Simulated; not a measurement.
# CH3F3Si: the cost of one run

All numbers are computed with the Python package of the program. Level of theory: B3LYP/def2-SVPD.

**1. The system**

Bond lengths: C1–Si2 1.810 Å, Si2–F3 1.571 Å, Si2–F4 1.592 Å, Si2–F5 1.599 Å, C1–H6 1.045 Å, C1–H7 1.103 Å, C1–H8 1.138 Å. Angles: C1–Si2–F3 107.3°, C1–Si2–F4 112.6°, C1–Si2–F5 111.4°, F3–Si2–F4 107.5°, F3–Si2–F5 110.0°, F4–Si2–F5 108.0°, Si2–C1–H6 115.1°, Si2–C1–H7 111.7°, Si2–C1–H8 107.9°, H6–C1–H7 110.3°, H6–C1–H8 106.9°, H7–C1–H8 104.3°.

No structure file is read: the coordinates are typed or built in the script.

**2. The code**

File ip_ch3f3si.py:

```python
import dft as az

params = {
    "basis_set": "def2-SVPD",
    "functional": "b3lyp",
}


def energy_of(molecule, charge=0, unpaired=0):
    calc = (
        molecule.calculation()
        .basis(gaussian=params["basis_set"])
        .functional(params["functional"])
    )
    if charge:
        calc = calc.charge(charge)
    if unpaired:
        calc = calc.spin("collinear", total=unpaired)
    report = calc.run().report
    if report["published_state_doubts"]:
        print("  doubts:", report["published_state_doubts"])
    return report["free_energy_ev"]

mol = (
    az.Crystal.molecule()
    .atom("C", (-0.7582, -0.2235, 0.5299))
    .atom("Si", (0.704, 0.1453, -0.4713))
    .atom("F", (1.9276, -0.5717, 0.2054))
    .atom("F", (0.5844, -0.4139, -1.9566))
    .atom("F", (0.9721, 1.7195, -0.5552))
    .atom("H", (-1.0151, -1.2351, 0.5824))
    .atom("H", (-0.6778, 0.2035, 1.5432))
    .atom("H", (-1.6449, 0.3188, 0.0663))
)

parent = energy_of(mol, 0, 0)
cation = energy_of(mol, 1, 1)
print(f"E(N)   = {parent:.5f} eV")
print(f"E(N-1) = {cation:.5f} eV  (1 unpaired)")
print(f"vertical ionisation energy {cation - parent:.3f} eV")
anion = energy_of(mol, -1, 1)
print(f"E(N+1) = {anion:.5f} eV  (1 unpaired)")
print(f"vertical electron affinity {parent - anion:.3f} eV" + ("" if anion < parent else " (unbound in this basis)"))
print(f"fundamental gap IP - EA = {cation + anion - 2 * parent:.3f} eV")
```

**3. What the engine is handed**

The engine receives this input (first run):

```yaml
crystal:
  periodic: [false, false, false]
  atoms:
    - { symbol: C, position_ang: [-0.7582, -0.2235, 0.5299] }
    - { symbol: Si, position_ang: [0.704, 0.1453, -0.4713] }
    - { symbol: F, position_ang: [1.9276, -0.5717, 0.2054] }
    - { symbol: F, position_ang: [0.5844, -0.4139, -1.9566] }
    - { symbol: F, position_ang: [0.9721, 1.7195, -0.5552] }
    - { symbol: H, position_ang: [-1.0151, -1.2351, 0.5824] }
    - { symbol: H, position_ang: [-0.6778, 0.2035, 1.5432] }
    - { symbol: H, position_ang: [-1.6449, 0.3188, 0.0663] }
basis:
  gaussian:
    orbitals: def2-SVPD
hamiltonian:
  xc: b3lyp
```

**4. The run**

Started as:

```
$ python ip_ch3f3si.py
```

**Question.** How long does this script take on 1 thread of Arm Neoverse V1, shared host, and how much memory does it need?

About 31 s, with a peak of 0.43 GiB.
